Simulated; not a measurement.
# MgBe5: properties of a relaxed candidate, part 2 of 4

The task, for MgBe5: compute bands, density of states and charges, tighten the relaxation, compute its phonons and see how the gap depends on the functional.

DFT PBE, scalar-relativistic, plane waves, PAW. The steps go on from the part before.

**3. Tight relaxation for the response runs, on the response runs' mesh and smearing**

Input file input.yaml:

```yaml
crystal:
  lattice:
    - [4.4281457937, 0.0, 0.0]
    - [-2.2140728969, 3.834886749, 0.0]
    - [0.0, 0.0, 3.5644269069]
  atoms:
    - { symbol: Mg, position: [0.0, 0.0, 0.0] }
    - { symbol: Be, position: [0.3333333333, 0.6666666667, 0.0] }
    - { symbol: Be, position: [0.6666666667, 0.3333333333, 0.0] }
    - { symbol: Be, position: [0.5, 0.0, 0.5] }
    - { symbol: Be, position: [0.5, 0.5, 0.5] }
    - { symbol: Be, position: [0.0, 0.5, 0.5] }
basis:
  ecutwfc: 420
kpoints:
  mp_grid: { grid: [12, 12, 10] }
hamiltonian:
  xc: pbe
scf:
  occupations: { method: fermi_dirac, width: 0.15 }
output:
  forces: true
  stress: true
  eigenvalues: true
relax:
  adjacent_minimum: "off"
  f_tol: 0.001
  max_steps: 60
  cell: { stress_tol: 0.01 }
```

Command:

```
dft run input.yaml --threads 1 --pin off --max-ram 2048MiB --backend cpu --events-out ev --progress --plain --runs-dir out
```

Log:

```text
Warning: RAYON_NUM_THREADS=1 ignored (pool sized by the plan → 1); use --threads N
Engine: dft, x86_64-unknown-linux-gnu
Pseudopotentials: kind: paw
Pseudopotential: Mg, paw, valence charge 10, recommended cutoff 420 eV (normal), Mg.paw
Pseudopotential: Be, paw, valence charge 2, recommended cutoff 420 eV (normal), Be.paw
Functional definition: PBE
  parameter kappa = 0.804
  parameter beta = 0.06672455060314922
  exchange = pbe_x(kappa = kappa, mu = beta*pi^2/3)
  correlation = pbe_c(beta = beta)
Crystal: 6 atoms, lattice volume = 60.529 Å³
Basis set: ecut = 420 eV, 1181 PW (Γ), exchange–correlation on 60×60×48 points (8 copies of the dense FFT grid, shifted against one another)
Bands: 16, of which v1, the nominal top of the filled ones, is band 10 counted from 1 (9 counted from 0)
Symmetry: 24 space group operations
Space group: P6/mmm (ITA 191), of the structure as read, at distance tolerance 3.9e-5 Å
k-points: 114 of 1440
Non-local potential: Mg, projectors of the file, l = 0: 3, l = 1: 2, l = 2: 1
Non-local potential: Be, projectors of the file, l = 0: 2, l = 1: 2, l = 2: 1
PAW form: soft (Blöchl's): semilocal exchange-correlation on the pseudo side does not see the compensation charge
PAW one-centre angular grid: Mg, 110 points (default); XC on 64 Gauss nodes
PAW one-centre angular grid: Be, 110 points (default); XC on 64 Gauss nodes
Initial density: superposition of atomic densities (neutral atoms: chi_scale 0, normalization atom), corrected by the library's trained network
Initial wavefunctions: pseudopotential atomic-orbital guess
Functional: x = pbe(κ = 0.804, μ = 0.2195149727645171), c = pbe(β = 0.06672455060314922)
SCF iter   1: F=—  HF=-2387.286435 eV  |F-HF|=—  |Δ(HF+E_count)|=         —  Δρ=2.69e-3  dr2=9.08e-3  ethr=1.77e-3  ⟨swp⟩=5.3  Hψ=9934  notcnv=0
preconditioner: auto → none  [metal: Δε(μ)=0.029 eV  Ē_g=8.287 eV  σ=0.150 eV  W_gap=0.05  n_scr=8 (ndim 8)  ℏωp=16.5 eV  f_vac=0.000  D(μ)=1.54/eV (n_scr^D=8)  sad-step TF]
SCF iter   2: F=—  HF=-2387.284683 eV  |F-HF|=—  |Δ(HF+E_count)|=   1.75e-3  Δρ=1.77e-3  dr2=4.19e-3  ethr=4.54e-5  ⟨swp⟩=1.0  Hψ=2736  notcnv=0
SCF iter   3: F=—  HF=-2387.283319 eV  |F-HF|=—  |Δ(HF+E_count)|=   1.36e-3  Δρ=6.26e-4  dr2=7.35e-5  ethr=2.09e-5  ⟨swp⟩=2.5  Hψ=2856  notcnv=0
SCF iter   4: F=—  HF=-2387.283208 eV  |F-HF|=—  |Δ(HF+E_count)|=   1.11e-4  Δρ=1.91e-4  dr2=6.23e-6  ethr=3.67e-7  ⟨swp⟩=2.6  Hψ=2764  notcnv=0
SCF iter   5: F=—  HF=-2387.283407 eV  |F-HF|=—  |Δ(HF+E_count)|=   1.99e-4  Δρ=5.99e-5  dr2=9.42e-7  ethr=3.11e-8  ⟨swp⟩=2.2  Hψ=2909  notcnv=0
SCF iter   6: F=—  HF=-2387.283406 eV  |F-HF|=—  |Δ(HF+E_count)|=   8.95e-7  Δρ=2.67e-5  dr2=1.41e-7  ethr=4.71e-9  ⟨swp⟩=2.5  Hψ=2925  notcnv=0
SCF iter   7: F=-2387.283406 eV  HF=-2387.283406 eV  |F-HF|=2.32e-9  |Δ(HF+E_count)|=   2.13e-7  Δρ=2.25e-6  dr2=9.39e-10  ethr=5.00e-10  ⟨swp⟩=4.8  Hψ=6384  notcnv=0
the search or the solves at the SCF's close seem to have found levels that the self-consistency loop had missed (the run counts 1). By its estimate they hold under 1e-12 electrons; where the run keeps them, the occupations were computed again with them
SCF 1 converged in 7 iterations: F = -2387.283406 eV  dr2 = 9.39e-10
relax step   1: F+E_penalty+E_count = -2387.28340560 eV  Δ(F+E_penalty+E_count) = +0.000e0 eV  max|allowed force component| = 1.234e-17 eV/Å  Δτ_max = 0.0000 Å  P = +0.116 GPa  Ω = 60.529 Å³  (7 SCF iters, dr2 threshold 1.00e-7 eV, accepted)
Crystal: 6 atoms, lattice volume = 60.585 Å³
Initial density: handed on by an earlier stage of this run
Initial wavefunctions: those handed on with the density
iter 1 solved again at ethr=2.29e-8 eV; its pass at ethr=3.10e-3 eV (dr2=4.58e-6 eV) is discarded
SCF iter   1: F=—  HF=-2387.283227 eV  |F-HF|=—  |Δ(HF+E_count)|=         —  Δρ=5.23e-5  dr2=4.52e-6  ethr=2.29e-8  ⟨swp⟩=2.4  Hψ=11067  notcnv=0
preconditioner: auto → none  [metal: Δε(μ)=0.032 eV  Ē_g=8.274 eV  σ=0.150 eV  W_gap=0.05  n_scr=8 (ndim 8)  ℏωp=16.5 eV  f_vac=0.000  D(μ)=1.54/eV (n_scr^D=8)]
SCF iter   2: F=—  HF=-2387.283431 eV  |F-HF|=—  |Δ(HF+E_count)|=   2.04e-4  Δρ=1.21e-5  dr2=7.13e-8  ethr=2.26e-8  ⟨swp⟩=2.0  Hψ=2486  notcnv=0
SCF iter   3: F=-2387.283431 eV  HF=-2387.283431 eV  |F-HF|=1.03e-8  |Δ(HF+E_count)|=   7.35e-8  Δρ=4.78e-6  dr2=6.20e-9  ethr=3.22e-10  ⟨swp⟩=4.1  Hψ=5576  notcnv=0
SCF 2 converged in 3 iterations: F = -2387.283431 eV  dr2 = 6.20e-9
relax step   2: F+E_penalty+E_count = -2387.28343119 eV  Δ(F+E_penalty+E_count) = -2.559e-5 eV  max|allowed force component| = 2.776e-17 eV/Å  Δτ_max = 0.0000 Å  P = +0.031 GPa  Ω = 60.585 Å³  energy of the carried Pulay correction = -1.002e-5 eV  (3 SCF iters, dr2 threshold 6.44e-8 eV, accepted)
Crystal: 6 atoms, lattice volume = 60.605 Å³
iter 1 solved again at ethr=3.85e-9 eV; its pass at ethr=3.10e-3 eV (dr2=7.70e-7 eV) is discarded
SCF iter   1: F=—  HF=-2387.283223 eV  |F-HF|=—  |Δ(HF+E_count)|=         —  Δρ=2.19e-5  dr2=7.65e-7  ethr=3.85e-9  ⟨swp⟩=1.0  Hψ=10116  notcnv=0
preconditioner: auto → none  [metal: Δε(μ)=0.031 eV  Ē_g=8.272 eV  σ=0.150 eV  W_gap=0.05  n_scr=8 (ndim 8)  ℏωp=16.5 eV  f_vac=0.000  D(μ)=1.54/eV (n_scr^D=8)]
SCF iter   2: F=—  HF=-2387.283429 eV  |F-HF|=—  |Δ(HF+E_count)|=   2.06e-4  Δρ=4.75e-6  dr2=9.85e-9  ethr=3.82e-9  ⟨swp⟩=2.0  Hψ=2521  notcnv=0
SCF iter   3: F=-2387.283429 eV  HF=-2387.283429 eV  |F-HF|=3.32e-9  |Δ(HF+E_count)|=   1.89e-8  Δρ=1.95e-6  dr2=8.95e-10  ethr=1.76e-11  ⟨swp⟩=4.0  Hψ=5387  notcnv=0
SCF 3 converged in 3 iterations: F = -2387.283429 eV  dr2 = 8.95e-10
relax step   3: F+E_penalty+E_count = -2387.28342946 eV  Δ(F+E_penalty+E_count) = +1.724e-6 eV  max|allowed force component| = 2.621e-17 eV/Å  Δτ_max = 0.0000 Å  P = -0.001 GPa  Ω = 60.605 Å³  energy of the carried Pulay correction = -1.362e-5 eV  (3 SCF iters, dr2 threshold 3.52e-9 eV, accepted)
Initial wavefunctions: pseudopotential atomic-orbital guess (no wavefunctions were taken with the density)
iter 1 solved again at ethr=1.41e-9 eV; its pass at ethr=3.10e-3 eV (dr2=2.82e-7 eV) is discarded
SCF iter   1: F=—  HF=-2387.283235 eV  |F-HF|=—  |Δ(HF+E_count)|=         —  Δρ=2.78e-6  dr2=2.17e-9  ethr=1.41e-9  ⟨swp⟩=3.6  Hψ=15400  notcnv=0
SCF iter   2: F=—  HF=-2387.283442 eV  |F-HF|=—  |Δ(HF+E_count)|=   2.07e-4  Δρ=2.14e-6  dr2=1.46e-9  ethr=1.08e-11  ⟨swp⟩=3.1  Hψ=3700  notcnv=0
SCF iter   3: F=—  HF=-2387.283442 eV  |F-HF|=—  |Δ(HF+E_count)|=  2.54e-10  Δρ=1.20e-6  dr2=3.98e-10  ethr=7.28e-12  ⟨swp⟩=1.0  Hψ=1824  notcnv=0
SCF iter   4: F=—  HF=-2387.283442 eV  |F-HF|=—  |Δ(HF+E_count)|=  3.09e-11  Δρ=1.26e-7  dr2=2.28e-11  ethr=1.99e-12  ⟨swp⟩=2.0  Hψ=2988  notcnv=0
SCF iter   5: F=-2387.283442 eV  HF=-2387.283442 eV  |F-HF|=9.09e-13  |Δ(HF+E_count)|=  8.19e-12  Δρ=2.31e-8  dr2=2.64e-13  ethr=1.00e-12  ⟨swp⟩=4.0  Hψ=7180  notcnv=0
SCF 4 converged in 5 iterations: F = -2387.283442 eV  dr2 = 2.64e-13
relax step   4: F+E_penalty+E_count = -2387.28344192 eV  Δ(F+E_penalty+E_count) = -1.246e-5 eV  max|allowed force component| = 2.043e-17 eV/Å  Δτ_max = 0.0000 Å  P = -0.001 GPa  Ω = 60.605 Å³  stress off target by 2.04e-3 GPa  SCF on the basis re-selected at this cell (its energy is not comparable with the rows above)  (5 SCF iters)
basis re-selected at this cell: Δ(F+E_penalty+E_count) = -1.246e-5 eV, ΔP = +0.000 GPa vs the last step (what re-selecting the basis moved, of the pressure what is left beyond the Pulay correction that the steps carried, after the strain that the cell walked since its last selection, with what the two solves' SCF thresholds leave and, on support functions, any second-order correction that the steps lacked; it is no measure of the basis error at this ecutwfc). This SCF's stress stands 2.04e-3 GPa from its target on what of the cell is left free (relax.cell.stress_tol is 1.00e-2 GPa) and its largest allowed force component is 2.04e-17 eV/Å (relax.f_tol is 1.00e-3 eV/Å): within both
SCF converged after 5 iterations
Free energy (F): -2387.283442 eV
Harris-Foulkes:  -2387.283442 eV  (|F-HF|=9.09e-13)
Internal energy: -2387.173393 eV  (E = F + TS)
E sigma→0 (E₀):  -2387.228417 eV
Entropy (-TS):   -0.110049 eV (-18.342 meV/atom)
Fermi energy:    7.148881 eV
--- Per-component energies (eV) ---
  E_band       = -311.412480
  E_kinetic    = 177.763310
  E_local      = -1710.912493  (includes V_loc(G=0)·N_el)
  E_nonlocal   = 117.817367
  E_hartree    = 638.944740
  E_xc         = -126.786924
  E_vxc        = -140.008517  (∫ρ·V_xc dr)
  E_paw        = -589.706718  (= ΣΔE_a)
  E_vpaw       = -33.961620  (= ΣTr[D̂ρ^β])
  E_aug_tail   = -0.000010  (compensation charges beyond the density's cutoff)
  E_ewald      = -894.292664
  E_smearing   = -0.110049  (= −TS)
  E_closure    = 0.000000  (closes the sum)
  Σ components = -2387.283442   (vs F -2387.283442, Δ=0.00e0)
--- Forces (eV/Å), atoms counted from 1 ---
  atom   1  Mg     0.00000000    -0.00000000     0.00000000
  atom   2  Be    -0.00000000     0.00000000     0.00000000
  atom   3  Be     0.00000000    -0.00000000    -0.00000000
  atom   4  Be     0.00000000    -0.00000000     0.00000000
  atom   5  Be     0.00000000    -0.00000000     0.00000000
  atom   6  Be     0.00000000     0.00000000     0.00000000
  max |Σ_I F_I| component: 2.31e-18 eV/Å
--- Stress (GPa, compression-positive) ---
       -0.000299       0.000000       0.000000
        0.000000      -0.000299      -0.000000
        0.000000      -0.000000      -0.002037
  P = ⅓ Tr σ = -0.0009 GPa (-0.009 kbar)
--- Band table (eV; the first three rows and the last of 114) ---
  k-point 0: bands = ["-68.3379", "-35.0937", "-35.0937", "-35.0860", "-2.6740", "3.4862", "4.6397", "5.3224", "5.3224", "5.3737", "5.3737", "9.4155", "9.9708", "12.2947", "13.3690", "13.3690"]
  k-point 1: bands = ["-68.3379", "-35.0936", "-35.0936", "-35.0865", "-2.5812", "3.4986", "4.0887", "5.4102", "5.4102", "5.4270", "5.4270", "9.6527", "10.5283", "12.0711", "13.0201", "13.0201"]
  k-point 2: bands = ["-68.3378", "-35.0935", "-35.0935", "-35.0876", "-2.3032", "2.9505", "3.5317", "5.5107", "5.5107", "5.7376", "5.7376", "9.9327", "11.5777", "12.0601", "12.2901", "12.2901"]
  k-point 113: bands = ["-68.3377", "-35.0936", "-35.0936", "-35.0907", "1.5849", "1.5849", "2.0352", "2.0352", "3.2343", "3.5077", "9.5822", "9.5822", "11.8632", "11.8632", "12.2355", "15.3815"]
--- Relaxed structure (3 steps of the walk, 3 accepted, 1 SCFs on fresh bases) ---
  F+E_penalty+E_count = -2387.28344192 eV   max|allowed force component| = 2.043e-17 eV/Å   (the final SCF, on the basis selected at the relaxed cell)
  cell:  # Å, volume = 60.6047 Å³
    - [4.430892065206746, 2.8885364583690428e-11, 5.143969129829191e-20]
    - [-2.2154460326283885, 3.837265089881494, -2.571984564943731e-20]
    - [4.140627438402102e-20, -8.742027080040462e-34, 3.5644540286432873]
  atoms:
    - { symbol: Mg, position: [-4.059297467931799e-36, -4.871727582015449e-36, 7.3285544541179106e-40] }
    - { symbol: Be, position: [0.3333333333333333, 0.6666666666666667, -1.4741418214423814e-35] }
    - { symbol: Be, position: [0.6666666666666667, 0.3333333333333333, 1.3541694921472752e-35] }
    - { symbol: Be, position: [0.5, -8.077582807147474e-28, 0.5] }
    - { symbol: Be, position: [0.5, 0.5, 0.5] }
    - { symbol: Be, position: [5.55064787777457e-17, 0.5, 0.5] }
```

It took 16 s on 1 thread of Intel Xeon Platinum 8488C (Sapphire Rapids), shared host; peak memory 0.43 GiB.

The steps of the relaxation:

| step | energy from step 1 (eV/cell) | largest force component (eV/Å) | pressure (GPa) | volume (Å³) |
| --- | --- | --- | --- | --- |
| 1 | 0.0000 | 0.0000 | 0.12 | 60.53 |
| 2 | 0.0000 | 0.0000 | 0.03 | 60.58 |
| 3 | 0.0000 | 0.0000 | 0.00 | 60.60 |
| 4 | 0.0000 | 0.0000 | 0.00 | 60.60 |

Step 1 is the start. Step 4 repeats the geometry before it on a plane-wave basis chosen anew for that cell, so its energy need not be comparable with the rows above.

|  | before | after | change |
| --- | --- | --- | --- |
| a (Å) | 4.428 | 4.431 | +0.1 % |
| b (Å) | 4.428 | 4.431 | +0.1 % |
| c (Å) | 3.564 | 3.564 | 0.0 % |
| volume (Å³/atom) | 10.09 | 10.10 | +0.1 % |
| shortest distance (Å) | 2.193 | 2.194 | 0.0 % |
| space group (0.01 Å) | P6/mmm | P6/mmm | same |

The run keeps the 24 symmetry operations of the start, so it could not have lowered the symmetry.

(Continued in part 3 of 4.)
